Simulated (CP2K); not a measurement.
# CH3BFNO (SMILES NC1(F)BO1) at PBE/TZV2P-MOLOPT-PBE-GTH (core potential)

Aim: the energy change on altering one bond length of CH3BFNO at PBE/TZV2P-MOLOPT-PBE-GTH (core potential), from 2 runs. 

Program for the calculation: CP2K 2026.2.

1 further run of the same task is left out (set aside as unsound or not needed).

### Step 1. The molecule

CH3BFNO: 8 atoms, total charge 0, spin state singlet. SMILES: `NC1(F)BO1`. The coordinates come from a PBE0-D4/def2-TZVP relaxation. This is one conformer, not always the lowest.

Bond lengths: N1–C2 1.387 Å, C2–F3 1.372 Å, C2–B4 1.510 Å, C2–O5 1.462 Å, B4–O5 1.335 Å, N1–H6 1.009 Å, N1–H7 1.013 Å, B4–H8 1.182 Å. Some angles: N1–C2–F3 113.8°, N1–C2–B4 127.1°, N1–C2–O5 115.3°, F3–C2–B4 118.6°, F3–C2–O5 108.3°, B4–C2–O5 53.3°, C2–B4–O5 61.5°, C2–O5–B4 65.2°, C2–N1–H6 112.2°, C2–N1–H7 112.6°.

### Step 2. The energy at PBE/TZV2P-MOLOPT-PBE-GTH (core potential)

Input file calc.inp:

```
&global
   project_name calc
   run_type ENERGY
   print_level MEDIUM
&end global

&force_eval
   method QS
   &dft
      basis_set_file_name BASIS_MOLOPT_UZH
      potential_file_name POTENTIAL_UZH
      charge 0
      multiplicity 1
      ! Quickstep
      &qs
         method GPW
         eps_default 1.0E-10
      &end qs
      ! real-space grids
      &mgrid
         cutoff 400
         rel_cutoff 50
         ngrids 4
      &end mgrid
      &poisson
         periodic NONE
         poisson_solver MULTIPOLE
      &end poisson
      ! SCF settings
      &scf
         scf_guess ATOMIC
         eps_scf 1.0E-06
         max_scf 100
         added_mos 3
         &diagonalization
            algorithm STANDARD
         &end diagonalization
         &mixing
            method PULAY_MIXING
            alpha 0.2
            nbuffer 4
         &end mixing
      &end scf
      ! exchange and correlation
      &xc
         &xc_functional PBE
         &end xc_functional
      &end xc
      &print
         &moments
            periodic F
            reference COM
            max_moment 1
         &end moments
         &mo ON
            energies T
            occupation_numbers T
            ndigits 6
            &each
               qs_scf 0
            &end each
            add_last NUMERIC
         &end mo
         &hirshfeld OFF
         &end hirshfeld
      &end print
   &end dft
   &subsys
      &cell
         abc [angstrom] 9.8 11.3 9.7
         periodic NONE
      &end cell
      &coord
         N     -0.431000     1.148400     0.184600
         C      0.054100    -0.061200    -0.289600
         F      0.122100    -0.132700    -1.658300
         B      0.337600    -1.307200     0.515100
         O      1.346900    -0.473000     0.255300
         H     -1.439500     1.170100     0.211400
         H     -0.075300     1.941600    -0.336200
         H      0.177200    -2.343100     1.061900
      &end coord
      &topology
         &center_coordinates
         &end center_coordinates
      &end topology
      &kind N
         basis_set TZV2P-MOLOPT-PBE-GTH-q5
         potential GTH-PBE-q5
      &end kind
      &kind C
         basis_set TZV2P-MOLOPT-PBE-GTH-q4
         potential GTH-PBE-q4
      &end kind
      &kind F
         basis_set TZV2P-MOLOPT-PBE-GTH-q7
         potential GTH-PBE-q7
      &end kind
      &kind B
         basis_set TZV2P-MOLOPT-PBE-GTH-q3
         potential GTH-PBE-q3
      &end kind
      &kind O
         basis_set TZV2P-MOLOPT-PBE-GTH-q6
         potential GTH-PBE-q6
      &end kind
      &kind H
         basis_set TZV2P-MOLOPT-PBE-GTH-q1
         potential GTH-PBE-q1
      &end kind
   &end subsys
&end force_eval
```

Launch:

```console
$ OMP_NUM_THREADS=1 cp2k.psmp calc.inp > calc.out
```

The log of the run:

```text
CP2K| version string:                                       CP2K version 2026.2
[...]
 GLOBAL| Method name                                                        CP2K
[...]
 GLOBAL| Run type                                                         ENERGY
[...]
 DFT| Spin restricted Kohn-Sham (RKS) calculation                            RKS
 DFT| Multiplicity                                                             1
[...]
 DFT| Charge                                                                   0
[...]
 FUNCTIONAL| PBE:
 QS| Method:                                                                 GPW
[...]
 QS| Density cutoff [a.u.]:                                                200.0
[...]
 QS| Relative density cutoff [a.u.]:                                        25.0
[...]
                             - Atoms:                                          8
[...]
                             - Spherical basis functions:                    187
[...]
 Number of electrons:                                                         28
[...]
     1 NoMix/Diag. 0.20E+00    1.0     1.07008348       -60.3726211724 -6.04E+01
[...]
    33 Pulay/Diag. 0.20E+00    1.2     0.00000093       -60.4895114448 -8.21E-06
  *** SCF run converged in    33 steps ***
[...]
  Overlap energy of the core charge distribution:               0.00000423431946
  Self energy of the core charge distribution:               -154.34748694584243
  Core Hamiltonian energy:                                     45.11803724327067
  Hartree energy:                                              63.33994344452376
  Exchange-correlation energy:                                -14.60000942110305
  Total energy:                                               -60.48951144483159
[...]
                     Mulliken Population Analysis
 #  Atom  Element  Kind  Atomic population                           Net charge
       1     N        1          5.139584                             -0.139584
       2     C        2          3.358145                              0.641855
       3     F        3          7.319136                             -0.319136
       4     B        4          2.663115                              0.336885
       5     O        5          6.464142                             -0.464142
       6     H        6          1.008335                             -0.008335
       7     H        6          1.031417                             -0.031417
       8     H        6          1.016125                             -0.016125
 # Total charge                             28.000000                 -0.000000
[...]
  Dipole moment [Debye]
    X= -0.1734591E+01 Y=  0.4575510E+00 Z=  0.5692010E+00  Total=      1.8820594
 ENERGY| Total FORCE_EVAL ( QS ) energy [hartree]            -60.489511444831585
[...]
```

Wall time 39 s (1 thread of Arm Neoverse V2, shared host); peak memory 1.1 GiB.

### Step 3. The distorted shape at the same level

Input file calc.inp:

```
&GLOBAL
 PROJECT calc
 RUN_TYPE ENERGY
 PRINT_LEVEL MEDIUM
&END GLOBAL

&FORCE_EVAL
 METHOD QS
 &DFT
  BASIS_SET_FILE_NAME BASIS_MOLOPT_UZH
  POTENTIAL_FILE_NAME POTENTIAL_UZH
  # Quickstep
  &QS
   METHOD GPW
   EPS_DEFAULT 1.0E-10
  &END QS
  &MGRID
   CUTOFF 400
   REL_CUTOFF 50
   NGRIDS 4
  &END MGRID
  # cluster boundary conditions
  &POISSON
   PERIODIC NONE
   POISSON_SOLVER MULTIPOLE
  &END POISSON
  # SCF settings
  &SCF
   SCF_GUESS ATOMIC
   EPS_SCF 1.0E-06
   MAX_SCF 100
   ADDED_MOS 10
   &DIAGONALIZATION
    ALGORITHM STANDARD
   &END DIAGONALIZATION
   &MIXING
    METHOD PULAY_MIXING
    ALPHA 0.3
    NBUFFER 8
   &END MIXING
  &END SCF
  # functional
  &XC
   &XC_FUNCTIONAL PBE
   &END XC_FUNCTIONAL
  &END XC
  &PRINT
   &MOMENTS
    PERIODIC F
    REFERENCE COM
    MAX_MOMENT 1
   &END MOMENTS
   &MO ON
    ENERGIES T
    OCCUPATION_NUMBERS T
    NDIGITS 6
    &EACH
     QS_SCF 0
    &END EACH
    ADD_LAST NUMERIC
   &END MO
   &HIRSHFELD OFF
   &END HIRSHFELD
  &END PRINT
 &END DFT
 &SUBSYS
  # vacuum box
  &CELL
   ABC 9.9 11.5 9.7
   PERIODIC NONE
  &END CELL
  &COORD
   N      4.528911     7.189886     5.403942
   C      5.086789     5.798814     4.858600
   F      5.154789     5.727314     3.489900
   B      5.370289     4.552814     5.663300
   O      6.379589     5.387014     5.403500
   H      3.520411     7.211586     5.430742
   H      4.884611     7.983086     4.883142
   H      5.209889     3.516914     6.210100
  &END COORD
  &KIND N
   BASIS_SET TZV2P-MOLOPT-PBE-GTH-q5
   POTENTIAL GTH-PBE-q5
  &END KIND
  &KIND C
   BASIS_SET TZV2P-MOLOPT-PBE-GTH-q4
   POTENTIAL GTH-PBE-q4
  &END KIND
  &KIND F
   BASIS_SET TZV2P-MOLOPT-PBE-GTH-q7
   POTENTIAL GTH-PBE-q7
  &END KIND
  &KIND B
   BASIS_SET TZV2P-MOLOPT-PBE-GTH-q3
   POTENTIAL GTH-PBE-q3
  &END KIND
  &KIND O
   BASIS_SET TZV2P-MOLOPT-PBE-GTH-q6
   POTENTIAL GTH-PBE-q6
  &END KIND
  &KIND H
   BASIS_SET TZV2P-MOLOPT-PBE-GTH-q1
   POTENTIAL GTH-PBE-q1
  &END KIND
 &END SUBSYS
&END FORCE_EVAL
```

Launch:

```console
$ OMP_NUM_THREADS=1 cp2k.psmp -i calc.inp > calc.out 2>&1
```

The log of the run, shortened:

```text
CP2K| version string:                                       CP2K version 2026.2
[...]
 GLOBAL| Method name                                                        CP2K
[...]
 GLOBAL| Run type                                                         ENERGY
[...]
 DFT| Spin restricted Kohn-Sham (RKS) calculation                            RKS
 DFT| Multiplicity                                                             1
[...]
 DFT| Charge                                                                   0
[...]
 FUNCTIONAL| PBE:
 QS| Method:                                                                 GPW
[...]
 QS| Density cutoff [a.u.]:                                                200.0
[...]
 QS| Relative density cutoff [a.u.]:                                        25.0
[...]
                             - Atoms:                                          8
[...]
                             - Spherical basis functions:                    187
[...]
 Number of electrons:                                                         28
[...]
     1 NoMix/Diag. 0.30E+00    1.0     1.07877716       -60.2748294544 -6.03E+01
[...]
    22 Pulay/Diag. 0.30E+00    1.3     0.00000085       -60.4722401475  1.51E-06
  *** SCF run converged in    22 steps ***
[...]
  Overlap energy of the core charge distribution:               0.00000421155906
  Self energy of the core charge distribution:               -154.34748694584243
  Core Hamiltonian energy:                                     44.77641921973641
  Hartree energy:                                              63.60304278435067
  Exchange-correlation energy:                                -14.50421941725751
  Total energy:                                               -60.47224014745380
[...]
                     Mulliken Population Analysis
 #  Atom  Element  Kind  Atomic population                           Net charge
       1     N        1          5.171196                             -0.171196
       2     C        2          3.407491                              0.592509
       3     F        3          7.298675                             -0.298675
       4     B        4          2.650926                              0.349074
[...]
  Dipole moment [Debye]
    X= -0.1464920E+01 Y=  0.2281040E-01 Z=  0.4112292E+00  Total=      1.5217163
 ENERGY| Total FORCE_EVAL ( QS ) energy [hartree]            -60.472240147453803
[...]
```

Run time: 29 s. Hardware: 1 thread of Arm Neoverse V2, shared host; peak memory 1.4 GiB.

### Step 4. Results

Level: PBE/TZV2P-MOLOPT-PBE-GTH (core potential).

| quantity | value |
| --- | --- |
| first shape: total energy | -60.48951 Eh |
| first shape: dipole moment | 1.88 D |
| first shape: HOMO energy | -6.64 eV |
| first shape: LUMO energy | -1.77 eV |
| first shape: HOMO–LUMO gap | 4.87 eV |
| distorted shape: total energy | -60.47224 Eh |
| distorted shape: dipole moment | 1.52 D |
| distorted shape: HOMO energy | -6.35 eV |
| distorted shape: LUMO energy | -1.95 eV |
| distorted shape: HOMO–LUMO gap | 4.40 eV |
| energy change with the N1–C2 bond stretched from 1.387 to 1.595 Å | 0.470 eV |

In words: With the N1–C2 bond stretched from 1.387 to 1.595 Å the energy rises by 0.47 eV (10.8 kcal/mol). The first shape isn't relaxed at this level, so the change isn't measured from a minimum.
